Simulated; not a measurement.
# Al7BN8 (wurtzite Al7BN8): relaxing cell and atoms and relaxing the atoms, part 2 of 2

Aim: for Al7BN8 (wurtzite Al7BN8), 6 runs in a chain (relaxing cell and atoms and relaxing the atoms).

DFT PBE, scalar-relativistic, plane waves, PAW. Earlier steps stand in the parts before.

### 3 Relaxing the atoms

It takes the final geometry of step 2.

input.yaml reads:

```yaml
crystal:
  lattice:
    - [6.1408122563, 0.0, 0.0]
    - [-3.0704061281, 5.3180994138, 0.0]
    - [0.0, 0.0, 4.9025160209]
  atoms:
    - { symbol: Al, position: [0.3284017331, 0.1715982669, 0.4972792592] }
    - { symbol: Al, position: [0.1650865995, 0.8325432997, 0.0009285062] }
    - { symbol: Al, position: [0.3284017331, 0.6568034662, 0.4972792592] }
    - { symbol: Al, position: [0.6674567003, 0.3349134005, 0.0009285062] }
    - { symbol: Al, position: [0.8431965338, 0.1715982669, 0.4972792592] }
    - { symbol: Al, position: [0.6674567003, 0.8325432997, 0.0009285062] }
    - { symbol: Al, position: [0.8333333333, 0.6666666667, 0.5023791599] }
    - { symbol: B, position: [0.1666666667, 0.3333333333, 0.0074659411] }
    - { symbol: "N", position: [0.1666666667, 0.3333333333, 0.3344326664] }
    - { symbol: "N", position: [0.3163746715, 0.1836253285, 0.8899668998] }
    - { symbol: "N", position: [0.1688049398, 0.8344024699, 0.3874223027] }
    - { symbol: "N", position: [0.3163746715, 0.632749343, 0.8899668998] }
    - { symbol: "N", position: [0.6655975301, 0.3311950602, 0.3874223027] }
    - { symbol: "N", position: [0.867250657, 0.1836253285, 0.8899668998] }
    - { symbol: "N", position: [0.6655975301, 0.8344024699, 0.3874223027] }
    - { symbol: "N", position: [0.8333333333, 0.6666666667, 0.8849313291] }
scf:
  occupations: { method: fixed }
output:
  forces: true
  stress: true
  eigenvalues: true
  polarization: { axes: [b3], string_points: 12 }
hamiltonian:
  xc: pbe
kpoints:
  mp_grid: { grid: [4, 4, 5] }
relax:
  f_tol: 0.004
```

The run is started by

```bash
$ dft run input.yaml --threads 8 --pin off --max-ram 20480MiB --backend cpu --events-out ev --progress --plain --runs-dir out
```

What it wrote, shortened:

```text
Warning: output.stress: scf.convergence.dr2_threshold = 1.6e-8 eV (the default of a walk held to its f_tol) is looser than the 1.6e-9 eV advised for a printed stress (1e-10 eV for each atom of the cell: 16). What an SCF threshold leaves in a stress goes as its square root, and in the free [...]
Warning: RAYON_NUM_THREADS=8 ignored (pool sized by the plan → 8); use --threads N
[...]
Pseudopotentials: kind: paw
Pseudopotential: Al, paw, valence charge 3, recommended cutoff 420 eV (normal), Al.paw
Pseudopotential: B, paw, valence charge 3, recommended cutoff 420 eV (normal), B.paw
Pseudopotential: N, paw, valence charge 5, recommended cutoff 420 eV (normal), N.paw
Functional definition: PBE
[...]
Crystal: 16 atoms, lattice volume = 160.104 Å³
Basis set: ecut = 420 eV, 3131 PW (Γ), exchange–correlation on 90×90×72 points (8 copies of the dense FFT grid, shifted against one another)
Bands: 48, of which v1, the nominal top of the filled ones, is band 32 counted from 1 (31 counted from 0)
Symmetry: 6 space group operations
[...]
    - { symbol: N, position: [0.3163746715, 0.18362532850000007, 0.8899668998000001] }
    - { symbol: N, position: [0.16880493979999994, 0.8344024699000001, 0.3874223027] }
    - { symbol: N, position: [0.3163746715, 0.632749343, 0.8899668998000001] }
    - { symbol: N, position: [0.6655975301, 0.3311950602, 0.3874223027] }
    - { symbol: N, position: [0.867250657, 0.18362532850000005, 0.8899668998000001] }
    - { symbol: N, position: [0.6655975300999999, 0.8344024699000001, 0.3874223027] }
    - { symbol: N, position: [0.8333333333333334, 0.6666666666666667, 0.8849313291000002] }
--- Formal polarisation (Berry phase): one branch of a lattice of values; only differences between neighbouring runs are physical ---
  axis  mesh            electronic          ionic      p = total  spread (rad)  least overlap  resolved gap  δp at fixed H ≤   (phases in cycles; p mod 1; gap in eV; gap and δp judge the states as solved, not the mesh's step, its correction or the SCF's stop)
  b3    4×4×12         -0.43885496    31.27106321    30.83220825      0.067164         0.9834        3.8183           3.0e-6
  quantum along a1:   0.03835522 e/Å² =    61.451844 µC/cm²
  quantum along a2:   0.03835522 e/Å² =    61.451844 µC/cm²
  quantum along a3:   0.03062088 e/Å² =    49.060065 µC/cm²
```

Run time: 5.3 s. Hardware: 8 threads of AMD EPYC 7R13 (Zen 3), shared host; peak memory 0.92 GiB.

Relaxation path:

| step | energy from step 1 (eV/cell) | largest force component (eV/Å) |
| --- | --- | --- |
| 1 | 0.0000 | 0.0028 |
| 2 | 0.0000 | 0.0028 |

Step 1 is the start.

### 4 Relaxing the atoms

It takes the final geometry of step 3: the cell is strained.

input.yaml: that of step 3 with these lines changed.

```diff
@@ -4,3 +4,3 @@
     - [-3.0704061281, 5.3180994138, 0.0]
-    - [0.0, 0.0, 4.9025160209]
+    - [0.0, 0.0, 4.927028601]
   atoms:
```

The run is started by

```bash
$ dft run input.yaml --threads 8 --pin off --max-ram 20480MiB --backend cpu --events-out ev --progress --plain --runs-dir out
```

What it wrote, shortened:

```text
Warning: output.stress: scf.convergence.dr2_threshold = 1.6e-8 eV (the default of a walk held to its f_tol) is looser than the 1.6e-9 eV advised for a printed stress (1e-10 eV for each atom of the cell: 16). What an SCF threshold leaves in a stress goes as its square root, and in the free [...]
Warning: RAYON_NUM_THREADS=8 ignored (pool sized by the plan → 8); use --threads N
[...]
[... 5 set-up lines as earlier in the session ...]
[...]
Crystal: 16 atoms, lattice volume = 160.904 Å³
Basis set: ecut = 420 eV, 3167 PW (Γ), exchange–correlation on 90×90×72 points (8 copies of the dense FFT grid, shifted against one another)
Bands: 48, of which v1, the nominal top of the filled ones, is band 32 counted from 1 (31 counted from 0)
[... 1 set-up line as earlier in the session ...]
[...]
    - { symbol: N, position: [0.16868557665403536, 0.8343427883270176, 0.38696262871058] }
    - { symbol: N, position: [0.31642869562062115, 0.6328573912412423, 0.8896177398231019] }
    - { symbol: N, position: [0.6656572116729822, 0.33131442334596445, 0.38696262871058] }
    - { symbol: N, position: [0.8671426087587575, 0.18357130437937877, 0.8896177398231019] }
    - { symbol: N, position: [0.6656572116729822, 0.8343427883270178, 0.38696262871058] }
    - { symbol: N, position: [0.8333333333333333, 0.6666666666666666, 0.8844424033790732] }
--- Formal polarisation (Berry phase): one branch of a lattice of values; only differences between neighbouring runs are physical ---
  axis  mesh            electronic          ionic      p = total  spread (rad)  least overlap  resolved gap  δp at fixed H ≤   (phases in cycles; p mod 1; gap in eV; gap and δp judge the states as solved, not the mesh's step, its correction or the SCF's stop)
  b3    4×4×12         -0.41837905    31.26435846    30.84597941      0.062712         0.9832        3.8293           3.1e-6
  quantum along a1:   0.03816440 e/Å² =    61.146114 µC/cm²
  quantum along a2:   0.03816440 e/Å² =    61.146114 µC/cm²
  quantum along a3:   0.03062088 e/Å² =    49.060065 µC/cm²
```

Run time: 9.2 s. Hardware: 8 threads of AMD EPYC 7R13 (Zen 3), shared host; peak memory 0.93 GiB.

Relaxation path:

```
step  E - E(step 1) (eV/cell)  largest force component (eV/Å)
   1                   0.0000                          0.0756
   2                  -0.0005                          0.0560
   3                  -0.0010                          0.0205
   4                  -0.0010                          0.0101
   5                  -0.0010                          0.0043
   6                  -0.0010                          0.0002
```

Step 1 is the start.

### 5 Relaxing the atoms

It takes the final geometry of step 3: the cell is strained.

input.yaml: that of step 4 with these lines changed.

```diff
@@ -4,3 +4,3 @@
     - [-3.0704061281, 5.3180994138, 0.0]
-    - [0.0, 0.0, 4.927028601]
+    - [0.0, 0.0, 4.8780034408]
   atoms:
```

The run is started by

```bash
$ dft run input.yaml --threads 8 --pin off --max-ram 20480MiB --backend cpu --events-out ev --progress --plain --runs-dir out
```

What it wrote, shortened:

```text
Warning: output.stress: scf.convergence.dr2_threshold = 1.6e-8 eV (the default of a walk held to its f_tol) is looser than the 1.6e-9 eV advised for a printed stress (1e-10 eV for each atom of the cell: 16). What an SCF threshold leaves in a stress goes as its square root, and in the free [...]
Warning: RAYON_NUM_THREADS=8 ignored (pool sized by the plan → 8); use --threads N
[...]
[... 5 set-up lines as earlier in the session ...]
[...]
Crystal: 16 atoms, lattice volume = 159.303 Å³
Basis set: ecut = 420 eV, 3095 PW (Γ), exchange–correlation on 90×90×72 points (8 copies of the dense FFT grid, shifted against one another)
Bands: 48, of which v1, the nominal top of the filled ones, is band 32 counted from 1 (31 counted from 0)
[... 1 set-up line as earlier in the session ...]
[...]
    - { symbol: N, position: [0.16891627293526762, 0.8344581364676337, 0.3879415530418909] }
    - { symbol: N, position: [0.31632162200396274, 0.6326432440079256, 0.8903667516596646] }
    - { symbol: N, position: [0.6655418635323659, 0.33108372706473227, 0.3879415530418909] }
    - { symbol: N, position: [0.8673567559920741, 0.18367837799603712, 0.8903667516596646] }
    - { symbol: N, position: [0.6655418635323659, 0.8344581364676337, 0.3879415530418909] }
    - { symbol: N, position: [0.8333333333333331, 0.6666666666666665, 0.885476229734688] }
--- Formal polarisation (Berry phase): one branch of a lattice of values; only differences between neighbouring runs are physical ---
  axis  mesh            electronic          ionic      p = total  spread (rad)  least overlap  resolved gap  δp at fixed H ≤   (phases in cycles; p mod 1; gap in eV; gap and δp judge the states as solved, not the mesh's step, its correction or the SCF's stop)
  b3    4×4×12         -0.46302159    31.27870074    30.81567915      0.071511         0.9836        3.8027           3.2e-6
  quantum along a1:   0.03854796 e/Å² =    61.760647 µC/cm²
  quantum along a2:   0.03854796 e/Å² =    61.760647 µC/cm²
  quantum along a3:   0.03062088 e/Å² =    49.060065 µC/cm²
```

Wall time 8.1 s (8 threads of AMD EPYC 7R13 (Zen 3), shared host); peak memory 0.92 GiB.

Step by step:

| step | E - E(step 1) (eV/cell) | largest force component (eV/Å) |
| --- | --- | --- |
| 1 | 0.0000 | 0.0830 |
| 2 | -0.0006 | 0.0604 |
| 3 | -0.0013 | 0.0231 |
| 4 | -0.0013 | 0.0062 |
| 5 | -0.0013 | 0.0019 |

Step 1 is the start.

### 6 Relaxing the atoms

It takes the final geometry of step 3: the cell is strained.

input.yaml: that of step 5 with these lines changed.

```diff
@@ -2,5 +2,5 @@
   lattice:
-    - [6.1408122563, 0.0, 0.0]
-    - [-3.0704061281, 5.3180994138, 0.0]
-    - [0.0, 0.0, 4.8780034408]
+    - [6.1715163176, 0.0, 0.0]
+    - [-3.0857581588, 5.3446899109, 0.0]
+    - [0.0, 0.0, 4.9025160209]
   atoms:
```

The run is started by

```bash
$ dft run input.yaml --threads 8 --pin off --max-ram 20480MiB --backend cpu --events-out ev --progress --plain --runs-dir out
```

What it wrote, shortened:

```text
Warning: output.stress: scf.convergence.dr2_threshold = 1.6e-8 eV (the default of a walk held to its f_tol) is looser than the 1.6e-9 eV advised for a printed stress (1e-10 eV for each atom of the cell: 16). What an SCF threshold leaves in a stress goes as its square root, and in the free [...]
Warning: RAYON_NUM_THREADS=8 ignored (pool sized by the plan → 8); use --threads N
[...]
[... 5 set-up lines as earlier in the session ...]
[...]
Crystal: 16 atoms, lattice volume = 161.709 Å³
Basis set: ecut = 420 eV, 3155 PW (Γ), exchange–correlation on 90×90×72 points (8 copies of the dense FFT grid, shifted against one another)
Bands: 48, of which v1, the nominal top of the filled ones, is band 32 counted from 1 (31 counted from 0)
[... 1 set-up line as earlier in the session ...]
[...]
    - { symbol: N, position: [0.16875900860127974, 0.8343795043006399, 0.38785926651859426] }
    - { symbol: N, position: [0.31638872863548956, 0.6327774572709791, 0.8902296266526408] }
    - { symbol: N, position: [0.6656204956993603, 0.3312409913987203, 0.38785926651859426] }
    - { symbol: N, position: [0.8672225427290209, 0.18361127136451047, 0.8902296266526408] }
    - { symbol: N, position: [0.6656204956993601, 0.8343795043006399, 0.38785926651859426] }
    - { symbol: N, position: [0.8333333333333335, 0.6666666666666667, 0.8854158209854277] }
--- Formal polarisation (Berry phase): one branch of a lattice of values; only differences between neighbouring runs are physical ---
  axis  mesh            electronic          ionic      p = total  spread (rad)  least overlap  resolved gap  δp at fixed H ≤   (phases in cycles; p mod 1; gap in eV; gap and δp judge the states as solved, not the mesh's step, its correction or the SCF's stop)
  b3    4×4×12         -0.45553802    31.27703448    30.82149646      0.067505         0.9831        3.7313           3.4e-6
  quantum along a1:   0.03816440 e/Å² =    61.146114 µC/cm²
  quantum along a2:   0.03816440 e/Å² =    61.146114 µC/cm²
  quantum along a3:   0.03031696 e/Å² =    48.573120 µC/cm²
```

Wall time 8.3 s (8 threads of AMD EPYC 7R13 (Zen 3), shared host); peak memory 0.94 GiB.

The steps of the relaxation:

```csv
step,energy from step 1 (eV/cell),largest force component (eV/Å)
1,0.0000,0.0719
2,-0.0005,0.0545
3,-0.0009,0.0088
4,-0.0009,0.0066
5,-0.0009,0.0023
```

Step 1 is the start.

### 7 Relaxing the atoms

It takes the final geometry of step 3: the cell is strained.

input.yaml: that of step 6 with these lines changed.

```diff
@@ -2,4 +2,4 @@
   lattice:
-    - [6.1715163176, 0.0, 0.0]
-    - [-3.0857581588, 5.3446899109, 0.0]
+    - [6.110108195, 0.0, 0.0]
+    - [-3.0550540975, 5.2915089168, 0.0]
     - [0.0, 0.0, 4.9025160209]
```

The run is started by

```bash
$ dft run input.yaml --threads 8 --pin off --max-ram 20480MiB --backend cpu --events-out ev --progress --plain --runs-dir out
```

What it wrote, shortened:

```text
Warning: output.stress: scf.convergence.dr2_threshold = 1.6e-8 eV (the default of a walk held to its f_tol) is looser than the 1.6e-9 eV advised for a printed stress (1e-10 eV for each atom of the cell: 16). What an SCF threshold leaves in a stress goes as its square root, and in the free [...]
Warning: RAYON_NUM_THREADS=8 ignored (pool sized by the plan → 8); use --threads N
[...]
[... 5 set-up lines as earlier in the session ...]
[...]
Crystal: 16 atoms, lattice volume = 158.507 Å³
Basis set: ecut = 420 eV, 3131 PW (Γ), exchange–correlation on 90×90×72 points (8 copies of the dense FFT grid, shifted against one another)
Bands: 48, of which v1, the nominal top of the filled ones, is band 32 counted from 1 (31 counted from 0)
[... 1 set-up line as earlier in the session ...]
[...]
    - { symbol: N, position: [0.16883770924655922, 0.8344188546232796, 0.38700309575917663] }
    - { symbol: N, position: [0.31636096561924043, 0.6327219312384809, 0.8897157420543753] }
    - { symbol: N, position: [0.6655811453767203, 0.33116229075344067, 0.38700309575917663] }
    - { symbol: N, position: [0.8672780687615191, 0.18363903438075957, 0.8897157420543753] }
    - { symbol: N, position: [0.6655811453767204, 0.8344188546232796, 0.38700309575917663] }
    - { symbol: N, position: [0.8333333333333335, 0.6666666666666666, 0.88446618883017] }
--- Formal polarisation (Berry phase): one branch of a lattice of values; only differences between neighbouring runs are physical ---
  axis  mesh            electronic          ionic      p = total  spread (rad)  least overlap  resolved gap  δp at fixed H ≤   (phases in cycles; p mod 1; gap in eV; gap and δp judge the states as solved, not the mesh's step, its correction or the SCF's stop)
  b3    4×4×12         -0.42311902    31.26534686    30.84222784      0.066888         0.9837        3.9041           3.1e-6
  quantum along a1:   0.03854796 e/Å² =    61.760647 µC/cm²
  quantum along a2:   0.03854796 e/Å² =    61.760647 µC/cm²
  quantum along a3:   0.03092941 e/Å² =    49.554370 µC/cm²
```

Wall time 8.1 s (8 threads of AMD EPYC 7R13 (Zen 3), shared host); peak memory 0.93 GiB.

The steps of the relaxation:

| step | energy from step 1 (eV/cell) | largest force component (eV/Å) |
| --- | --- | --- |
| 1 | 0.0000 | 0.0755 |
| 2 | -0.0005 | 0.0575 |
| 3 | -0.0009 | 0.0095 |
| 4 | -0.0009 | 0.0065 |
| 5 | -0.0009 | 0.0014 |

Step 1 is the start.

### 8 Summary of results

This closing draws on all 2 parts.

| step | volume (Å³/atom) | pressure (GPa) | energy above the lowest (meV/atom) | gap on the mesh (eV) | time |
| --- | --- | --- | --- | --- | --- |
| 2 | 10.01 | 0.0 | 0.0 | 3.82 | 11 s |
| 3 | 10.01 | 0.0 | 0.0 | 3.82 | 5.3 s |
| 4 | 10.06 | -0.9 | 0.3 | 3.83 | 9.2 s |
| 5 | 9.96 | 1.0 | 0.3 | 3.80 | 8.1 s |
| 6 | 10.11 | -2.0 | 0.7 | 3.73 | 8.3 s |
| 7 | 9.91 | 2.2 | 0.8 | 3.88 | 8.1 s |

```
            quantity                                                                       value
relaxed cell, step 2  a = 6.141 Å, b = 6.141 Å, c = 4.903 Å, α = 90.00°, β = 90.00°, γ = 120.00°
```

**Reading.** The values hold for the settings typed; their convergence was not tested in this session.

These are semilocal Kohn-Sham gaps, which aren't the measured quantity. Such gaps usually fall short of the measured ones.
